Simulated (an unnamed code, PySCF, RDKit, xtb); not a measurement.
# HfHSeF3: ranking a sample of isomers, part 2 of 2

A sample of isomers of HfHSeF3 is drawn. Aim: find which of them has the lowest free energy at 298.15 K, then its properties. The sample is small against all isomers, and the most stable one of this formula need not be in it. One structure proposed beforehand is put among the starts (marked given), to see whether the search confirms or beats it.

xtb, the unnamed code and PySCF; isolated molecules. Earlier steps stand in the parts before.

## 12. Free energies and the winner

Energies in kcal/mol from c115b; G adds the thermal terms to the CCSD(T)/def2-SVP + MP2/def2-TZVPP - MP2/def2-SVP energy. The columns left of the relaxed level are at the tight-binding geometries.

```
label                    SMILES     spin  r2SCAN-D4/def2-SVP  PBE0-D4/def2-SVP  HF/def2-SVP  MP2/def2-SVP  CCSD(T)/def2-SVP + MP2/def2-TZVPP - MP2/def2-SVP     G  share at equilibrium     T1
c115b    [F][Hf]([F])([F])[SeH]  singlet                 0.0               0.0          0.0           0.0                                               0.0   0.0               100.0 %  0.016
 c121  [F][HfH]([F])([F])[Se] ‡  triplet                72.2              67.4         55.1          70.8                                              69.9  69.0               < 0.1 %  0.016
```

‡ marks the bonded skeleton alone, with all bonds drawn single: no Lewis structure was assigned that passes a check against the bond lengths.

Lowest found: c115b, `[F][Hf]([F])([F])[SeH]`, a singlet. Bond lengths: F1–Hf4 1.902 Å, F2–Hf4 1.902 Å, F3–Hf4 1.899 Å, Hf4–Se5 2.573 Å, Se5–H6 1.476 Å. Angles: F1–Hf4–F2 107.5°, F1–Hf4–F3 112.1°, F1–Hf4–Se5 109.3°, F2–Hf4–F3 112.1°, F2–Hf4–Se5 109.3°, F3–Hf4–Se5 106.6°, Hf4–Se5–H6 88.9°.

```xyz
6

F    -2.3877    2.0557   -1.5734
F    -2.3197   -0.9262   -2.2861
F    -0.0788    0.9749   -3.4269
Hf   -1.2299    0.5986   -1.9644
Se    0.2830    0.1476    0.0674
H    -0.9270   -0.0766    0.8828
```

## 13. Density, orbitals and dipole (PBE0/def2-TZVPD)

File input.yaml:

```yaml
crystal:
  periodic: [false, false, false]
  atoms:
    - symbol: F
      position_ang: [-2.387706, 2.055691, -1.573409]
    - symbol: F
      position_ang: [-2.319727, -0.926226, -2.286083]
    - symbol: F
      position_ang: [-0.078812, 0.974882, -3.426941]
    - symbol: Hf
      position_ang: [-1.229940, 0.598641, -1.964428]
    - symbol: Se
      position_ang: [0.282991, 0.147642, 0.067429]
    - symbol: H
      position_ang: [-0.927042, -0.076561, 0.882824]
basis:
  gaussian:
    orbitals: def2-TZVPD
hamiltonian:
  xc: pbe0
output:
  forces: true
  orbitals: {seedname: orbitals}
```

Started as:

```bash
$ dft run input.yaml --threads 2 --pin off --max-ram 5220MiB --events-out events.jsonl --progress --plain --runs-dir runs
```

Output, shortened:

```text
Warning: RAYON_NUM_THREADS=2 ignored (pool sized by the plan → 2); use --threads N
Functional definition: PBE0
  name "PBE0"
[...]
1534 factors; their error is unknown
[...]
mean field -74819.67702319 eV, -2749.5724160038 hartree, gradient 9.2e-6 eV, S^2 0.000000; 0 other end points of the search recorded, 0 dependent functions left out
[...]
reference -74819.67707325 eV, -2749.5724178433 hartree; 37, 37 occupied and 192, 192 virtual orbitals, 1534 factors
Total energy: -74819.67707325 eV, -2749.5724178433 hartree
Atom 0 at    -2.387706     2.055691    -1.573409 Å, force     0.096326    -0.109535    -0.062389 eV/Å
Atom 1 at    -2.319727    -0.926226    -2.286083 Å, force     0.090978     0.129644    -0.005321 eV/Å
Atom 2 at    -0.078812     0.974882    -3.426941 Å, force    -0.104224    -0.027783     0.104919 eV/Å
Atom 3 at    -1.229940     0.598641    -1.964428 Å, force    -0.124181     0.011163    -0.055186 eV/Å
Atom 4 at     0.282991     0.147642     0.067429 Å, force     0.001409    -0.014477     0.059876 eV/Å
Atom 5 at    -0.927042    -0.076561     0.882824 Å, force     0.039691     0.010987    -0.041899 eV/Å
Dipole moment:    -0.021961    -0.020485     0.082276 e Å
```

Run time: 11 s. Hardware: 2 threads of Arm Neoverse V1, shared host; peak memory 0.73 GiB.

## 14. Electronic excitations (TD-PBE0/def2-SVPD)

An in-house driver calls PySCF's response routines at TD-PBE0/def2-SVPD; it has no typed input.

Output:

```text
coarse grid: 34544 points
cycle   1  E = -2748.7002164165  dE = -1.356e+01  |g| = 9.475e-01  |ddm| = 7.759e+00
cycle   2  E = -2748.5800900869  dE =  1.201e-01  |g| = 1.308e+00  |ddm| = 2.148e+00
cycle   3  E = -2748.9066130431  dE = -3.265e-01  |g| = 2.241e-01  |ddm| = 1.052e+00
cycle   4  E = -2748.9177251198  dE = -1.111e-02  |g| = 9.648e-02  |ddm| = 3.723e-01
cycle   5  E = -2748.9199173976  dE = -2.192e-03  |g| = 2.453e-02  |ddm| = 1.201e-01
cycle   6  E = -2748.9200143756  dE = -9.698e-05  |g| = 3.886e-03  |ddm| = 3.096e-02
cycle   7  E = -2748.9200175503  dE = -3.175e-06  |g| = 1.744e-03  |ddm| = 5.877e-03
final grid: 68632 points
cycle   8  E = -2748.9198074733  dE =  4.963e-07  |g| = 2.940e-03  |ddm| = 4.912e-03
cycle   9  E = -2748.9198041323  dE =  3.341e-06  |g| = 5.281e-03  |ddm| = 5.724e-03
cycle  10  E = -2748.9198090751  dE = -4.943e-06  |g| = 2.271e-04  |ddm| = 3.531e-03
cycle  11  E = -2748.9198090906  dE = -1.548e-08  |g| = 2.384e-05  |ddm| = 3.160e-04
cycle  12  E = -2748.9198090907  dE = -1.096e-10  |g| = 1.534e-05  |ddm| = 3.976e-05
converged SCF energy = -2748.9198090907

Static polarisability (au): isotropic 65.914, principal 58.149 58.227 81.367

Singlet excitations
state   eV       nm        f      main configurations
  1   4.5337    273.5   0.00000   H->L 0.99
  2   5.3481    231.8   0.03921   H->L+1 0.84, H-1->L 0.10
  3   5.4323    228.2   0.02161   H->L+2 0.74, H->L+3 0.23
  4   5.6972    217.6   0.02409   H->L+3 0.75, H->L+2 0.23
  5   5.8591    211.6   0.01609   H-1->L 0.86
  6   6.1181    202.7   0.00042   H-1->L+1 0.69, H->L+4 0.29
  7   6.2931    197.0   0.02001   H->L+4 0.68, H-1->L+1 0.29
  8   6.4678    191.7   0.00521   H->L+5 0.87

Triplet excitations (Tamm-Dancoff, eV): 4.3322 4.5974 5.1764
```

The roots found:

```
excited state  energy (eV)  strength
            1        4.534    0.0000
            2        5.348    0.0392
            3        5.432    0.0216
            4        5.697    0.0241
            5        5.859    0.0161
            6        6.118    0.0004
            7        6.293    0.0200
            8        6.468    0.0052
```

## 15. The cation at the same geometry (PBE0/def2-TZVPD)

File input.yaml:

```yaml
crystal:
  periodic: [false, false, false]
  atoms:
    - {symbol: F, position_ang: [-2.387706, 2.055691, -1.573409]}
    - {symbol: F, position_ang: [-2.319727, -0.926226, -2.286083]}
    - {symbol: F, position_ang: [-0.078812, 0.974882, -3.426941]}
    - {symbol: Hf, position_ang: [-1.229940, 0.598641, -1.964428]}
    - {symbol: Se, position_ang: [0.282991, 0.147642, 0.067429]}
    - {symbol: H, position_ang: [-0.927042, -0.076561, 0.882824]}
basis:
  gaussian:
    orbitals: def2-TZVPD
total_charge: 1
magnetization:
  spin_polarized: true
  initial_magnetization: 1
hamiltonian:
  xc: {name: PBE0}
```

Started as:

```bash
$ dft run input.yaml --threads 2 --pin off --max-ram 5220MiB --events-out events.jsonl --progress --plain --runs-dir runs
```

Output:

```text
Warning: RAYON_NUM_THREADS=2 ignored (pool sized by the plan → 2); use --threads N
[... 2 set-up lines as earlier in the session ...]
  parameter a = 0.25
  parameter kappa = 0.804
  parameter beta = 0.06672455060314922
  exchange = (1 - a)*pbe_x(kappa = kappa, mu = beta*pi^2/3) + a*exact_x
  correlation = pbe_c(beta = beta)
1534 factors; their error is unknown
mean field evaluation 1: about -74792.8929 eV, gradient 7.5e1 eV
mean field evaluation 2: about -74637.0094 eV, gradient 2.2e2 eV
mean field evaluation 4: about -74809.2066 eV, gradient 6.5e0 eV
mean field evaluation 8: about -74809.3969 eV, gradient 2.4e-1 eV
mean field evaluation 16: about -74809.7175 eV, gradient 8.6e-4 eV
mean field -74809.71746778 eV, -2749.2064090932 hartree, gradient 3.7e-5 eV, S^2 0.754151; 2 other end points of the search recorded, 0 dependent functions left out
reference -74809.71751560 eV, -2749.2064108504 hartree; 37, 36 occupied and 192, 193 virtual orbitals, 1534 factors
Total energy: -74809.71751560 eV, -2749.2064108504 hartree
```

It took 19 s on 2 threads of Arm Neoverse V1, shared host; peak memory 0.94 GiB.

Difference from the parent: 9.96 eV.

## 16. The anion at the same geometry (PBE0/def2-TZVPD)

Edit input.yaml of step 15 so:

```diff
@@ -10,9 +10,6 @@
 basis:
-  gaussian:
-    orbitals: def2-TZVPD
-total_charge: 1
-magnetization:
-  spin_polarized: true
-  initial_magnetization: 1
-hamiltonian:
-  xc: {name: PBE0}
+  gaussian: {orbitals: def2-TZVPD}
+scf: {lower_state_search: "off"}
+hamiltonian: {xc: {name: PBE0}}
+magnetization: {spin_polarized: true, initial_magnetization: 1}
+total_charge: -1
```

Started as:

```bash
$ dft run input.yaml --threads 2 --pin off --max-ram 5220MiB --events-out events.jsonl --progress --plain --runs-dir runs
```

Output, shortened:

```text
Warning: RAYON_NUM_THREADS=2 ignored (pool sized by the plan → 2); use --threads N
[... 2 set-up lines as earlier in the session ...]
[...]
1534 factors; their error is unknown
[...]
mean field -74819.52909877 eV, -2749.5669798814 hartree, gradient 7.1e-6 eV, S^2 0.752507; 0 other end points of the search recorded, 0 dependent functions left out
reference -74819.52914403 eV, -2749.5669815448 hartree; 38, 37 occupied and 191, 192 virtual orbitals, 1534 factors
Total energy: -74819.52914403 eV, -2749.5669815448 hartree
Checks for a lower state left out: stability, starts, cluster_reference, orbital_swaps, neighbouring_geometries, increment
```

Wall time 16 s (2 threads of Arm Neoverse V1, shared host); peak memory 0.81 GiB.

Parent less the species with the added electron: -0.15 eV. The extra electron isn't bound at this geometry, so the number measures the basis, not the molecule.

## 17. The triplet at the same geometry (PBE0/def2-TZVPD)

Edit input.yaml of step 16 so:

```diff
@@ -10,6 +10,8 @@
 basis:
-  gaussian: {orbitals: def2-TZVPD}
-scf: {lower_state_search: "off"}
-hamiltonian: {xc: {name: PBE0}}
-magnetization: {spin_polarized: true, initial_magnetization: 1}
-total_charge: -1
+  gaussian:
+    orbitals: def2-TZVPD
+magnetization:
+  spin_polarized: true
+  initial_magnetization: 2
+hamiltonian:
+  xc: pbe0
```

Started as:

```bash
$ dft run input.yaml --threads 2 --pin off --max-ram 5220MiB --events-out events.jsonl --progress --plain --runs-dir runs
```

Output, shortened:

```text
Warning: RAYON_NUM_THREADS=2 ignored (pool sized by the plan → 2); use --threads N
[... 7 set-up lines as earlier in the session ...]
1534 factors; their error is unknown
mean field evaluation 1: about -74808.1363 eV, gradient 4.7e1 eV
mean field evaluation 2: about -74763.3043 eV, gradient 1.2e2 eV
mean field evaluation 4: about -74814.6453 eV, gradient 7.4e0 eV
mean field evaluation 8: about -74814.8245 eV, gradient 2.0e-1 eV
mean field evaluation 16: about -74815.1470 eV, gradient 4.2e-3 eV
mean field evaluation 32: about -74815.0633 eV, gradient 7.0e-1 eV
mean field -74815.14699319 eV, -2749.4059404717 hartree, gradient 2.0e-5 eV, S^2 2.005959; 6 other end points of the search recorded, 0 dependent functions left out
reference -74815.14705914 eV, -2749.4059428955 hartree; 38, 36 occupied and 191, 193 virtual orbitals, 1534 factors
Total energy: -74815.14705914 eV, -2749.4059428955 hartree
```

Run time: 50 s. Hardware: 2 threads of Arm Neoverse V1, shared host; peak memory 1.4 GiB.

It lies 4.53 eV above the singlet.

## 18. Summary of results

What follows sums up all 2 parts.

| quantity | value |
| --- | --- |
| lowest structure found | [F][Hf]([F])([F])[SeH], singlet |
| next finalist | [F][HfH]([F])([F])[Se] ‡, triplet, 69.0 kcal/mol higher in G |
| share at equilibrium, among the finalists | 100.0 % |
| funnel | 8 starts, 5 minima at GFN2-xTB, 5 screening runs, 3 relaxed, 2 ranked |
| dipole moment (PBE0/def2-TZVPD) | 0.42 D |
| HOMO energy (PBE0/def2-TZVPD) | -7.76 eV |
| LUMO energy (PBE0/def2-TZVPD) | -1.62 eV |
| HOMO–LUMO gap (PBE0/def2-TZVPD) | 6.14 eV |
| lowest excitation (TD-PBE0/def2-SVPD) | 4.53 eV (f = 0.000) |
| strongest of the states computed, same level | 5.35 eV (f = 0.039) |
| lowest triplet excitation, same level, Tamm-Dancoff | 4.33 eV |
| vertical ionisation energy | 9.96 eV |
| vertical electron affinity | -0.15 eV (unbound: the value depends on the basis) |
| vertical triplet less singlet | +4.53 eV |

The lowest structure found is `[F][Hf]([F])([F])[SeH]`. Among the finalists first place is clear (69.0 kcal/mol); structures outside the list aren't covered. r2SCAN-D4/def2-SVP, PBE0-D4/def2-SVP, HF/def2-SVP and MP2/def2-SVP already put its bonding pattern lowest among the structures in one piece. Spin-orbit coupling, which matters for elements this heavy, is left out. The structure proposed beforehand is the winner. The search is not exhaustive (a finite list of starts, one conformer a finalist), so a lower isomer can't be ruled out. Only 1 drawn pattern was tried, so whole families of isomers are missing, and the result ranks this sample alone.

‡ marks the bonded skeleton alone, with all bonds drawn single: no Lewis structure was assigned that passes a check against the bond lengths.
